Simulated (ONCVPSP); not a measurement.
**An ONCV potential for magnesium, from input to tests**

Task: generate the file, and judge it by its errors in other configurations, its logarithmic derivatives, its ghosts and its cutoff.

Method: ONCVPSP 4.0.1, PBEsol, scalar-relativistic.

## 1. The atom and the settings

The settings as typed:

```
element                 : magnesium (Mg, Z = 12)
type                    : optimised norm-conserving Vanderbilt (ONCV)
frozen core             : [He]
valence charge          : 10
reference configuration : 2s2 2p6 3s2
partial waves           : 2s+3s: rc 1.45 bohr, ncon 5, nbas 9, qcut 8.8 1/bohr, 2 projectors; 2p: rc 0.60 bohr, ncon 4, nbas 8, qcut 15.3 1/bohr, 2 projectors, debl 3.6 Ha; d scattering state at 0.05 Ha: rc 1.20 bohr, ncon 3, nbas 6, qcut 6.9 1/bohr, 2 projectors, debl 1.1 Ha
local potential         : polynomial inside 0.40 bohr (lpopt 3, dvloc0 3 Ha)
core correction         : Teter function, fcfact 3.25, rcfact 1.45
```

The outer shells as boxes (Hund's rule for the drawing; the calculation is spin-unpolarised):

```
[He] core
2s [↑↓]
2p [↑↓][↑↓][↑↓]
3s [↑↓]
```

The nodes and maxima of the atom's own shells, from an earlier all-electron run, set the scale for the radii.

All-electron outer shells of the reference configuration (PBEsol, scalar-relativistic, ld1.x):

```json
{"shell": "1s", "level (eV)": "-1256.64", "outermost node (bohr)": "–", "outermost maximum (bohr)": "0.09"}
{"shell": "2s", "level (eV)": "-79.59", "outermost node (bohr)": "0.18", "outermost maximum (bohr)": "0.55"}
{"shell": "2p", "level (eV)": "-46.55", "outermost node (bohr)": "–", "outermost maximum (bohr)": "0.48"}
{"shell": "3s", "level (eV)": "-4.68", "outermost node (bohr)": "0.90", "outermost maximum (bohr)": "2.56"}
{"shell": "3p", "level (eV)": "-1.30", "outermost node (bohr)": "0.96", "outermost maximum (bohr)": "3.50"}
```

## 2. The generation run

Mg.dat

```
# ATOM AND REFERENCE CONFIGURATION
# atsym  z   nc   nv     iexc    psfile
  Mg 12.00    1    3  -116133      upf
#
#   n    l    f
    1    0    2.00
    2    0    2.00
    2    1    6.00
    3    0    2.00
#
# PSEUDOPOTENTIAL AND OPTIMIZATION
# lmax
    2
#
#   l,   rc,      ep,       ncon, nbas, qcut
    0    1.45    0.00    5    9    8.80
    1    0.60    0.00    4    8   15.30
    2    1.20    0.05    3    6    6.90
#
# LOCAL POTENTIAL
# lloc, lpopt,  rc(5),   dvloc0
    4    3    0.40    3.00
#
# VANDERBILT-KLEINMAN-BYLANDER PROJECTORs
# l, nproj, debl
    0    2    3.00
    1    2    3.60
    2    2    1.10
#
# MODEL CORE CHARGE
# icmod, fcfact, rcfact
    3    3.25    1.45
#
# LOG DERIVATIVE ANALYSIS
# epsh1, epsh2, depsh
   -4.00    5.00    0.02
#
# OUTPUT GRID
# rlmax, drl
    6.00    0.01
#
# TEST CONFIGURATIONS
# ncnf
    4
# nvcnf
#   n    l    f
    3
    2    0    2.00
    2    1    6.00
    3    0    1.00
#
    3
    2    0    2.00
    2    1    6.00
    3    0    0.00
#
    3
    2    0    2.00
    2    1    6.00
    3    0    1.50
#
    3
    2    0    1.00
    2    1    6.00
    3    0    2.00
#
```

The run is started by

```bash
$ oncvpsp.x < Mg.dat > Mg.out
```

The output, Mg.out (without the consistency checks and plot data):

```text
ONCVPSP  (Optimized Norm-Conservinng Vanderbilt PSeudopotential)
scalar-relativistic version 4.0.1

#   n    l    f        energy (Ha)
    1    0    2.00    -4.6180734E+01
    2    0    2.00    -2.9250022E+00
    2    1    6.00    -1.7107203E+00
    3    0    2.00    -1.7196491E-01

Reference configufation results
  iterations    26
  all-electron total energy (Ha)   -1.99840359D+02

Begin loop to  construct optimized pseudo wave functions
and semi-local pseudopoentials for all angular momenta

Calculating optimized projector #   1

 for l=   0

    Fraction of norm inside rc  0.976016
    Optimizing pswf for qcut=   8.79 a_B^-1,  ecut=  38.66 Ha
    Residual kinetic energy error=  4.74D-08 Ha

    Energy error per electron        Cutoff
         Ha          eV             Ha
         0.01000     0.27211       16.22
         0.00100     0.02721       22.00
         0.00010     0.00272       26.93
         0.00001     0.00027       31.18

Calculating optimized projector #   2

 for l=   0

    Fraction of norm inside rc  0.049974
    Optimizing pswf for qcut=   8.79 a_B^-1,  ecut=  38.66 Ha
    Residual kinetic energy error=  2.64D-07 Ha

    Energy error per electron        Cutoff
         Ha          eV             Ha
         0.01000     0.27211        9.56
         0.00100     0.02721       15.19
         0.00010     0.00272       19.96
         0.00001     0.00027       24.42

   Wellstate for l =  1  n =  4
     eigenvalue =   1.8893
     asymptotic potential =   2.3893
     half-point radius =  2.9151

Calculating optimized projector #   1

 for l=   1

    Fraction of norm inside rc  0.480627
    Optimizing pswf for qcut=  15.32 a_B^-1,  ecut= 117.40 Ha
    Residual kinetic energy error=  3.48D-03 Ha

    Energy error per electron        Cutoff
         Ha          eV             Ha
         0.01000     0.27211      103.02
         0.00100     0.02721      273.31
         0.00010     0.00272      551.86
         0.00001     0.00027      724.59

Calculating optimized projector #   2

 for l=   1

    Fraction of norm inside rc  0.038065
    Optimizing pswf for qcut=  15.32 a_B^-1,  ecut= 117.40 Ha
    Residual kinetic energy error=  6.11D-04 Ha

    Energy error per electron        Cutoff
         Ha          eV             Ha
         0.01000     0.27211       80.90
         0.00100     0.02721      111.43
         0.00010     0.00272      190.26
         0.00001     0.00027      467.46

   Wellstate for l =  2  n =  3
     eigenvalue =   0.0500
     asymptotic potential =   0.5500
     half-point radius = 26.4693

   Wellstate for l =  2  n =  4
     eigenvalue =   1.1500
     asymptotic potential =   1.6500
     half-point radius =  4.4437

Calculating optimized projector #   1

 for l=   2

    Fraction of norm inside rc  0.000335
    Optimizing pswf for qcut=   6.89 a_B^-1,  ecut=  23.74 Ha
    Residual kinetic energy error=  1.07D-06 Ha

    Energy error per electron        Cutoff
         Ha          eV             Ha
         0.01000     0.27211        0.40
         0.00100     0.02721        1.52
         0.00010     0.00272        6.70
         0.00001     0.00027       15.04

Calculating optimized projector #   2

 for l=   2

    Fraction of norm inside rc  0.052285
    Optimizing pswf for qcut=   6.89 a_B^-1,  ecut=  23.74 Ha
    Residual kinetic energy error=  3.05D-04 Ha

    Energy error per electron        Cutoff
         Ha          eV             Ha
         0.01000     0.27211       10.63
         0.00100     0.02721       19.49
         0.00010     0.00272       27.88
         0.00001     0.00027       82.62

Construct Vanderbilt / Kleinmman-Bylander projectors

B matrix Hermiticity error, ll=   0
   1   2    1.4735E-04

  Orthonormal projector coefficients  1.3499E+01  9.6772E-01

B matrix Hermiticity error, ll=   1
   1   2   -3.1052E-04

  Orthonormal projector coefficients -2.6208E+01 -7.3505E+00

B matrix Hermiticity error, ll=   2
   1   2    6.2436E-07

  Orthonormal projector coefficients -2.0294E+01 -1.0342E+01

Model core correction analysis
  based on d2Exc/dn_idn_j

d2excae - all-electron derivatives

   -6.849999D-02   -6.202535D-02   -2.656284D-03
   -6.202636D-02   -6.528613D-02   -3.237278D-03
   -2.655933D-03   -3.236968D-03   -3.838351D-02

d2excps - pseudofunction derivatives with no core correction

   -6.965757D-02   -6.654587D-02   -2.793662D-03
   -6.654671D-02   -6.784906D-02   -3.415101D-03
   -2.793337D-03   -3.414805D-03   -3.839202D-02

rms 2nd derivative error    2.330435E-03

rmatch, rhocmatch    0.2149   85.9927

Teter function model core charge with specified parameters

d2excps - pseudofunction derivatives with core correction

   -6.526784D-02   -6.484664D-02   -2.560233D-03
   -6.484661D-02   -6.658373D-02   -3.323689D-03
   -2.559838D-03   -3.323391D-03   -3.837967D-02

rms 2nd derivative error    1.766271E-03

Pseudoatom total energy  -63.482553

Diagnostic tests using Vanderbilt-Kleinman-Bylander pseudopotentials
  1 or more projectors used as specified by nproj input data

   l    rcore       rmatch      e in        delta e   norm test  slope test

   0   1.4576627   1.5019205  -2.9250022   0.0000039   1.0001297   1.0001103
   0   1.4576627   1.5019205  -0.1719649   0.0000015   1.0000173   1.0000130

   1   0.6013896   0.6196491  -1.7107203  -0.0000881   1.0001258   1.0001780
   1   0.6013896   0.6196491   1.8892797  -0.0000656   1.0003841   1.0003841

   2   1.2037094   1.2402566   0.0500000  -0.0001701   1.0000739   1.0000739
   2   1.2037094   1.2402566   1.1500000  -0.0001689   1.0000768   1.0000768

 Testing for bound ghosts
   n   l    E NL Schr. Eq   E Basis Diag.   E Cutoff

   1   0       -2.924998       -2.924968    165.05
   2   0       -0.171963       -0.064161    165.05

   2   1       -1.710808       -1.633164    833.51

 Testing for highly-localized positive-energy ghosts
       l    <radius>/rc     E Basis Diag.   E Cutoff

       2        0.979959        4.871466    124.58  WARNING - GHOST(+)

Test configuration 0

   n   l     f        eae           eps        diff
   1   0  2.0000  -46.18073371
   2   0  2.0000   -2.92500224   -2.92499838    3.86D-06
   2   1  6.0000   -1.71072028   -1.71080842   -8.81D-05
   3   0  2.0000   -0.17196491   -0.17196341    1.50D-06

    Total energies and differences
      AE_ref= -1.99840359D+02  AE_tst= -1.99840359D+02  dif=  0.00D+00
      PS_ref= -6.34825526D+01  PS_tst= -6.34825526D+01  dif= -1.21D-13
      PSP excitation error=  1.21D-13

Test configuration 1

   n   l     f        eae           eps        diff
   1   0  2.0000  -46.51888254
   2   0  2.0000   -3.25805783   -3.25830464   -2.47D-04
   2   1  6.0000   -2.04336711   -2.04362948   -2.62D-04
   3   0  1.0000   -0.41564434   -0.41565177   -7.43D-06

    Total energies and differences
      AE_ref= -1.99840359D+02  AE_tst= -1.99549283D+02  dif=  2.91D-01
      PS_ref= -6.34825526D+01  PS_tst= -6.31914682D+01  dif=  2.91D-01
      PSP excitation error= -7.99D-06

Test configuration 2

   n   l     f        eae           eps        diff
   1   0  2.0000  -46.93298535
   2   0  2.0000   -3.66231457   -3.66306507   -7.50D-04
   2   1  6.0000   -2.44663152   -2.44729721   -6.66D-04

    Total energies and differences
      AE_ref= -1.99840359D+02  AE_tst= -1.99004798D+02  dif=  8.36D-01
      PS_ref= -6.34825526D+01  PS_tst= -6.26469527D+01  dif=  8.36D-01
      PSP excitation error= -3.92D-05

Test configuration 3

   n   l     f        eae           eps        diff
   1   0  2.0000  -46.33920990
   2   0  2.0000   -3.08150963   -3.08160158   -9.19D-05
   2   1  6.0000   -1.86706563   -1.86721960   -1.54D-04
   3   0  1.5000   -0.28971252   -0.28971320   -6.85D-07

    Total energies and differences
      AE_ref= -1.99840359D+02  AE_tst= -1.99725374D+02  dif=  1.15D-01
      PS_ref= -6.34825526D+01  PS_tst= -6.33675652D+01  dif=  1.15D-01
      PSP excitation error= -2.41D-06

Test configuration 4

   n   l     f        eae           eps        diff
   1   0  2.0000  -47.28024729
   2   0  1.0000   -3.79893003   -3.81245485   -1.35D-02
   2   1  6.0000   -2.59228217   -2.60088465   -8.60D-03
   3   0  2.0000   -0.52063878   -0.52118911   -5.50D-04

    Total energies and differences
      AE_ref= -1.99840359D+02  AE_tst= -1.96488925D+02  dif=  3.35D+00
      PS_ref= -6.34825526D+01  PS_tst= -6.01248134D+01  dif=  3.36D+00
      PSP excitation error= -6.31D-03
```

Wall time 3.9 s (1 thread, shared host).

Partial waves on a coarse radial grid (AE all-electron, PS pseudo):

```csv
r (bohr),2p AE,2p PS,2s AE,2s PS
0.072,0.1819,0.1034,-0.5578,0.2512
0.145,0.4963,0.3783,-0.2346,0.4921
0.217,0.7711,0.7051,0.2549,0.7039
0.290,0.9704,0.9789,0.6825,0.8826
0.362,1.0890,1.1381,0.9776,1.0172
0.435,1.1430,1.1786,1.1520,1.1082
0.507,1.1479,1.1549,1.2267,1.1542
0.580,1.1187,1.1186,1.2311,1.1604
0.652,1.0678,1.0676,1.1881,1.1325
0.725,1.0028,1.0026,1.1153,1.0776
0.798,0.9306,0.9305,1.0262,1.0036
0.870,0.8567,0.8566,0.9314,0.9194
0.942,0.7831,0.7831,0.8357,0.8303
1.015,0.7108,0.7108,0.7419,0.7399
1.088,0.6421,0.6420,0.6537,0.6531
1.160,0.5786,0.5785,0.5736,0.5735
1.232,0.5197,0.5196,0.5008,0.5007
1.305,0.4648,0.4647,0.4345,0.4345
1.378,0.4147,0.4146,0.3757,0.3757
1.450,0.3699,0.3698,0.3245,0.3245
1.522,0.3294,0.3293,0.2796,0.2796
1.595,0.2924,0.2924,0.2399,0.2399
1.668,0.2593,0.2593,0.2055,0.2055
1.740,0.2302,0.2301,0.1761,0.1761
1.812,0.2041,0.2041,0.1507,0.1507
1.885,0.1806,0.1806,0.1286,0.1285
```

Densities times 4π (e/bohr³); a dash where the program caps the true core:

```
r (bohr)  pseudo valence  true core  model core
   0.072           37.99          –       235.8
   0.217           85.44       82.4       55.59
   0.362            75.8      3.229       1.609
   0.507           41.87     0.1369    0.005431
   0.652           22.26   0.006117   0.0001538
   0.798           11.34  0.0002782   7.934e-06
   0.942           5.702  1.348e-05           0
   1.088           2.843  6.896e-07           0
   1.232           1.472          0           0
   1.378          0.8023          0           0
   1.522          0.4831          0           0
   1.668          0.3237          0           0
   1.812          0.2429          0           0
```

## 3. The configuration tests of the same run

Energies count from the reference configuration 2s2 2p6 3s2; the error is all-electron less pseudo.

```tsv
valence configuration	charge	ΔE all-electron (eV)	error AE − PS (meV)
2s2 2p6 3s1	+1	7.921	-0.2
2s2 2p6 3s0	+2	22.737	-1.1
2s2 2p6 3s1.5	+0.5	3.129	-0.1
2s1 2p6 3s2	+1	91.197	-172
```

## 4. Logarithmic derivatives

Taken from the files of the generation run. The phase is arctan(r·R′/R) of the radial function R, unwrapped, with energies in Ha. A pole is an energy at which the radial function vanishes at the test radius. The pseudo phase is shifted by a multiple of π to meet the all-electron one at the reference energy. Levels narrower than the energy grid can be missing from the poles. The last column is the largest difference on the grid between −0.5 and +0.5 Ha.

| channel | radius (bohr) | reference (Ha) | poles AE | poles PS | window around the reference with phases within 0.05 rad (Ha) | largest difference near zero (rad) |
| --- | --- | --- | --- | --- | --- | --- |
| s | 1.48 | -0.17 | -2.71 | -2.71 | the whole range | 0.000 |
| p | 0.61 | -1.71 | none | none | the whole range | 0.000 |
| d | 1.22 | 0.05 | none | 4.47 | below 4.2 | 0.000 |

Phases (rad) along the scan:

```
E (Ha)    d AE    d PS    s AE    s PS
 -3.98   1.221   1.221   1.069   1.069
 -3.50   1.198   1.198   0.742   0.742
 -3.02   1.170   1.170  -1.113  -1.113
 -2.54   1.137   1.136  -1.670  -1.670
 -2.06   1.095   1.095  -1.823  -1.823
 -1.58   1.042   1.042  -1.929  -1.929
 -1.10   0.973   0.973  -2.041  -2.041
 -0.62   0.878   0.878  -2.192  -2.192
 -0.14   0.746   0.746  -2.430  -2.430
  0.34   0.552   0.552  -2.832  -2.832
  0.82   0.271   0.271  -3.395  -3.395
  1.30  -0.099  -0.099  -3.874  -3.875
  1.78  -0.485  -0.485  -4.163  -4.164
  2.26  -0.795  -0.796  -4.333  -4.333
  2.74  -1.013  -1.016  -4.440  -4.441
  3.22  -1.163  -1.169  -4.514  -4.515
  3.70  -1.269  -1.286  -4.569  -4.571
  4.18  -1.349  -1.400  -4.612  -4.614
  4.66  -1.411  -3.814  -4.648  -4.650
```

## 5. Convergence and ghost test

Read off the output, the cutoffs (Ha) at which the residual kinetic energy of the hardest occupied pseudo-wave falls to 1 and 0.1 mHa per electron: 273 Ha and 552 Ha.

The program's own ghost test: no bound ghost flagged; GHOST(+) flagged for d at 132.6 eV.

Cutoff (Ha) at which the first wave of each channel reaches a given error (Ha per electron):

| error | s | p | d |
| --- | --- | --- | --- |
| 1.0e-02 | 16.2 | 103.0 | 0.4 |
| 3.2e-03 | 19.1 | 119.4 | 0.8 |
| 1.0e-03 | 22.0 | 273.3 | 1.5 |
| 3.2e-04 | 24.5 | 493.6 | 3.3 |
| 1.0e-04 | 26.9 | 551.9 | 6.7 |
| 3.2e-05 | 29.1 | 593.5 | 10.9 |
| 1.0e-05 | 31.2 | 724.6 | 15.0 |

## 6. Results

| quantity | value |
| --- | --- |
| cutoffs for 1 and 0.1 mHa per electron, occupied waves | 273 Ha and 552 Ha |
| bound ghosts | none found |
| GHOST(+) flags | d at 133 eV |
| largest test error (AE − PS) | -172 meV, for 2s1 2p6 3s2 |
| largest phase difference near zero energy, channels read | 0.000 rad |
| rms error of d²Exc/dn², without and with the model core | 2.33 and 1.77 mHa |

What this shows: The worst unpolarised test, 2s1 2p6 3s2, is off by 172 meV on 91.2 eV; by total energies transferability rates as fair for so large an energy. That test lies far up in energy; among those under 40 eV, nearer to bonding, the largest error is 1.1 meV. It counts as very hard, with 273 Ha needed at the looser tolerance. At the looser tolerance the 2p wave is the slowest; 2s needs 22 Ha. The program's ghost test flags no bound state. Near zero energy the phases of the channels with partial waves agree within 0.001 rad. The program also flags highly localised states, GHOST(+) (d). These are tests on the free atom; a crystal test is still owed.
